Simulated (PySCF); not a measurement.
# CH6B2O2: NMR shifts at several levels of theory, part 2 of 2

PySCF 2.14.0. Atoms count from 0. Earlier steps stand in the parts before.

## (9) NMR shieldings: LC-wPBE/pcSseg-2

What the job is given:

```
{"job": {"kind": "nmr", "xc": "LC-wPBE", "basis": "pcSseg-2", "pop": false}, "charge": 0, "multiplicity": 1}
B      1.758159    -0.581538     0.413118
O      0.627073    -0.055459    -0.056352
B     -0.438959     0.532695    -0.644572
O     -1.702454     0.235397    -0.283457
C     -2.041715    -0.691030     0.715918
H      2.300307    -0.056077     1.361654
H      2.203175    -1.581409    -0.108413
H     -0.270360     1.351617    -1.512738
H     -1.193269    -0.925066     1.377978
H     -2.859048    -0.273079     1.321801
H     -2.397138    -1.626688     0.255658
```

With the program's defaults for keys left out, this is: GIAO LC-wPBE/pcSseg-2 NMR shielding, non-relativistic, gas phase.

What it wrote:

```text
coarse grid: 9152 points
cycle   1  E = -241.7888160903  dE =  6.525e-01  |g| = 8.310e-01  |ddm| = 2.075e+00
cycle   2  E = -241.7907056609  dE = -1.890e-03  |g| = 8.944e-01  |ddm| = 6.975e-01
cycle   3  E = -241.9153443823  dE = -1.246e-01  |g| = 4.647e-02  |ddm| = 3.560e-01
cycle   4  E = -241.9160780912  dE = -7.337e-04  |g| = 1.728e-02  |ddm| = 6.760e-02
cycle   5  E = -241.9161494364  dE = -7.135e-05  |g| = 7.553e-03  |ddm| = 1.750e-02
cycle   6  E = -241.9161589206  dE = -9.484e-06  |g| = 2.429e-03  |ddm| = 4.885e-03
final grid: 88272 points
cycle   7  E = -241.9109168197  dE = -1.221e-04  |g| = 4.733e-03  |ddm| = 5.711e-02
cycle   8  E = -241.9109183496  dE = -1.530e-06  |g| = 3.994e-03  |ddm| = 4.192e-03
cycle   9  E = -241.9109208316  dE = -2.482e-06  |g| = 6.907e-04  |ddm| = 1.923e-03
cycle  10  E = -241.9109209097  dE = -7.813e-08  |g| = 2.757e-04  |ddm| = 7.381e-04
cycle  11  E = -241.9109209252  dE = -1.549e-08  |g| = 6.042e-05  |ddm| = 2.180e-04
cycle  12  E = -241.9109209262  dE = -1.002e-09  |g| = 2.863e-05  |ddm| = 7.530e-05
cycle  13  E = -241.9109209265  dE = -2.509e-10  |g| = 8.377e-06  |ddm| = 3.725e-05
converged SCF energy = -241.9109209265

GIAO shielding tensors (ppm)
atom      isotropic    diamagn.    paramagn.     s11        s22        s33       span
  0 B       51.727     193.607    -141.880     -3.225     51.164    107.242    110.467
  1 O       67.763     408.004    -340.240    -57.559     53.396    207.453    265.011
  2 B       77.180     194.885    -117.705     56.954     79.323     95.263     38.309
  3 O      236.644     386.574    -149.929    109.367    246.116    354.450    245.083
  4 C      136.657     237.811    -101.154    105.805    118.613    185.552     79.746
  5 H       25.839      29.476      -3.637     25.204     25.749     26.565      1.361
  6 H       25.842      29.350      -3.508     25.183     25.741     26.601      1.419
  7 H       26.892      28.830      -1.938     23.937     26.537     30.204      6.266
  8 H       27.482      30.804      -3.323     23.405     27.421     31.619      8.214
  9 H       27.862      28.171      -0.309     24.027     26.073     33.487      9.460
 10 H       28.000      28.643      -0.643     24.295     25.827     33.879      9.584
```

Wall time 54 s (1 thread of Arm Neoverse V1, shared host); peak memory 1 GiB.

This run: δ C4 51.6, B0 47.2, B2 21.8, O1 264.9, H5 5.48, H7 4.42 ppm (means over like atoms).

## (10) NMR shieldings: PBE0/6-31G

Settings changed since step 9:

```diff
@@ -1,2 +1,2 @@
-{"job": {"kind": "nmr", "xc": "LC-wPBE", "basis": "pcSseg-2", "pop": false}, "charge": 0, "multiplicity": 1}
+{"job": {"kind": "nmr", "xc": "PBE0", "basis": "6-31G", "pop": true}, "charge": 0, "multiplicity": 1}
 B      1.758159    -0.581538     0.413118
```

Level: GIAO PBE0/6-31G NMR shielding, non-relativistic, gas phase.

What it wrote:

```text
coarse grid: 9152 points
cycle   1  E = -241.5391981779  dE =  5.477e-01  |g| = 7.132e-01  |ddm| = 2.937e+00
cycle   2  E = -241.3919250422  dE =  1.473e-01  |g| = 1.133e+00  |ddm| = 1.313e+00
cycle   3  E = -241.6378441530  dE = -2.459e-01  |g| = 3.813e-02  |ddm| = 8.443e-01
cycle   4  E = -241.6379649447  dE = -1.208e-04  |g| = 3.588e-02  |ddm| = 5.865e-02
cycle   5  E = -241.6382165598  dE = -2.516e-04  |g| = 6.460e-03  |ddm| = 2.734e-02
cycle   6  E = -241.6382258435  dE = -9.284e-06  |g| = 1.363e-03  |ddm| = 6.594e-03
final grid: 88272 points
cycle   7  E = -241.6015078307  dE = -4.822e-06  |g| = 8.043e-03  |ddm| = 1.441e-02
cycle   8  E = -241.6014957847  dE =  1.205e-05  |g| = 1.162e-02  |ddm| = 1.198e-02
cycle   9  E = -241.6015211276  dE = -2.534e-05  |g| = 8.365e-04  |ddm| = 7.389e-03
cycle  10  E = -241.6015213129  dE = -1.852e-07  |g| = 2.043e-04  |ddm| = 9.463e-04
cycle  11  E = -241.6015213209  dE = -8.002e-09  |g| = 5.125e-05  |ddm| = 1.579e-04
cycle  12  E = -241.6015213213  dE = -4.102e-10  |g| = 2.320e-05  |ddm| = 5.548e-05
converged SCF energy = -241.6015213213

GIAO shielding tensors (ppm)
atom      isotropic    diamagn.    paramagn.     s11        s22        s33       span
  0 B       73.505     194.926    -121.421     23.491     78.364    118.658     95.167
  1 O       72.609     401.782    -329.174    -50.272     65.460    202.638    252.911
  2 B       96.818     196.704     -99.886     78.993    101.218    110.244     31.251
  3 O      228.475     395.935    -167.460     97.847    235.725    351.853    254.006
  4 C      152.217     243.674     -91.457    123.956    137.444    195.250     71.294
  5 H       26.206      29.482      -3.276     25.647     26.245     26.725      1.078
  6 H       26.195      29.437      -3.241     25.660     26.210     26.716      1.056
  7 H       27.266      29.541      -2.276     24.536     26.475     30.785      6.249
  8 H       28.574      28.927      -0.353     23.776     28.713     33.234      9.458
  9 H       28.706      28.352       0.354     24.512     26.934     34.672     10.160
 10 H       28.838      28.352       0.486     24.729     26.711     35.074     10.345
```

It took 4.1 s on 1 thread of Arm Neoverse V1, shared host; peak memory 0.47 GiB.

In short: δ C4 47.3, B0 39.7, B2 16.3, O1 245.9, H5 6.41, H7 5.35 ppm (means over like atoms).

## (11) Shielding tensors: PBE0/STO-3G

Settings changed since step 10:

```diff
@@ -1,2 +1,2 @@
-{"job": {"kind": "nmr", "xc": "PBE0", "basis": "6-31G", "pop": true}, "charge": 0, "multiplicity": 1}
+{"job": {"kind": "nmr", "xc": "PBE0", "basis": "STO-3G", "pop": true}, "charge": 0, "multiplicity": 1}
 B      1.758159    -0.581538     0.413118
```

Method: GIAO PBE0/STO-3G NMR shielding, non-relativistic, gas phase.

What it wrote:

```text
coarse grid: 9152 points
cycle   1  E = -238.4687850878  dE =  5.838e-01  |g| = 5.928e-01  |ddm| = 3.982e+00
cycle   2  E = -238.3818140871  dE =  8.697e-02  |g| = 8.638e-01  |ddm| = 1.646e+00
cycle   3  E = -238.5837612569  dE = -2.019e-01  |g| = 6.690e-02  |ddm| = 9.241e-01
cycle   4  E = -238.5846466620  dE = -8.854e-04  |g| = 3.817e-02  |ddm| = 1.174e-01
cycle   5  E = -238.5850411006  dE = -3.944e-04  |g| = 5.631e-03  |ddm| = 4.772e-02
cycle   6  E = -238.5850528680  dE = -1.177e-05  |g| = 5.380e-04  |ddm| = 9.062e-03
cycle   7  E = -238.5850529526  dE = -8.456e-08  |g| = 1.073e-04  |ddm| = 7.654e-04
final grid: 88272 points
cycle   8  E = -238.5595710900  dE = -4.442e-06  |g| = 8.083e-03  |ddm| = 1.989e-02
cycle   9  E = -238.5595650170  dE =  6.073e-06  |g| = 9.380e-03  |ddm| = 1.964e-02
cycle  10  E = -238.5595900808  dE = -2.506e-05  |g| = 7.125e-04  |ddm| = 1.067e-02
cycle  11  E = -238.5595902194  dE = -1.385e-07  |g| = 1.906e-04  |ddm| = 9.923e-04
cycle  12  E = -238.5595902296  dE = -1.026e-08  |g| = 2.407e-05  |ddm| = 2.432e-04
cycle  13  E = -238.5595902298  dE = -1.664e-10  |g| = 7.840e-06  |ddm| = 3.874e-05
converged SCF energy = -238.5595902298

GIAO shielding tensors (ppm)
atom      isotropic    diamagn.    paramagn.     s11        s22        s33       span
  0 B       88.646     200.196    -111.550     53.480     78.441    134.017     80.538
  1 O      191.623     386.322    -194.699    -22.027    238.377    358.518    380.545
  2 B      111.594     202.644     -91.050     90.057    118.185    126.539     36.483
  3 O      299.150     375.037     -75.887    152.577    306.907    437.966    285.388
  4 C      187.235     245.756     -58.521    164.335    170.051    227.317     62.982
  5 H       27.650      31.329      -3.679     27.258     27.578     28.114      0.857
  6 H       27.648      31.255      -3.607     27.271     27.542     28.131      0.860
  7 H       28.341      31.101      -2.759     25.981     27.704     31.339      5.357
  8 H       30.288      32.129      -1.841     25.731     30.149     34.985      9.254
  9 H       30.009      28.345       1.664     26.053     27.346     36.628     10.574
 10 H       30.147      29.182       0.965     26.400     27.372     36.669     10.269
```

Run time: 2.3 s. Hardware: 1 thread of Arm Neoverse V1, shared host; peak memory 0.47 GiB.

This run: δ C4 47.5, B0 40.1, B2 17.2, O1 150.1, H5 4.96, H7 4.26 ppm (means over like atoms).

## (12) Run by run: NMR shifts

Shifts (ppm) of some atoms, chosen among heavy atoms and hydrogens apart, means over like atoms, with basis size and wall time:

```
               run    C4    H5    H8    B0    B2     O1     O3  functions   time
     PBE0/pcSseg-2  51.1  5.50  3.56  45.1  20.7  277.2  104.8        264   28 s
 mPW1PW91/pcSseg-2  51.3  5.46  3.55  44.8  20.7  273.9  103.8        264   27 s
     WP04/pcSseg-2  53.5  4.78  3.44  42.4  20.5  238.1   96.4        264   28 s
    B97-2/pcSseg-2  51.2  5.38  3.55  42.7  19.8  263.5  100.6        264   28 s
BHandHLYP/pcSseg-2  49.9  5.25  3.51  45.2  22.2  254.0   91.7        264   32 s
CAM-B3LYP/pcSseg-2  51.1  5.45  3.63  46.6  21.5  277.2  103.5        264   57 s
  wB97X-D/pcSseg-2  51.3  5.38  3.54  43.6  20.6  261.6   97.1        264   59 s
  LC-wPBE/pcSseg-2  51.6  5.48  3.54  47.2  21.8  264.9   96.0        264   54 s
        PBE0/6-31G  47.3  6.41  3.91  39.7  16.3  245.9   90.0         57  4.1 s
       PBE0/STO-3G  47.5  4.96  2.46  40.1  17.2  150.1   42.6         31  2.3 s
```

## (13) Summary of results

What follows sums up all 2 parts.

| quantity | value |
| --- | --- |
| 13C shifts against TMS (PBE0/pcSseg-2) | 51.1 ppm |
| 1H shifts against TMS (PBE0/pcSseg-2, means over atoms taken as alike) | 5.50, 4.44, 3.56 ppm |
| 11B shifts against BF3·OEt2 (PBE0/pcSseg-2) | 45.1, 20.7 ppm |
| 17O shifts against H2O (PBE0/pcSseg-2) | 277.2, 104.8 ppm |
| range of the shift of O1 (minimal bases aside) | 238.1 to 277.2 ppm |
| property runs in this session | 10, of which 0 failed and 1 gave unsound results |

**Reading.** Single values in the summary come from the first sound run of each kind (PBE0/pcSseg-2), which need not be the best level. At PBE0/pcSseg-2: The widest tensor belongs to O1: span 273 ppm, with a paramagnetic part of -360 ppm. Leaving out the minimal-basis runs, which are unusable for shieldings: Across the 9 runs the shift of O1 moves most, between 238.1 (WP04/pcSseg-2) and 277.2 ppm (PBE0/pcSseg-2). Part of that comes from the computed reference.
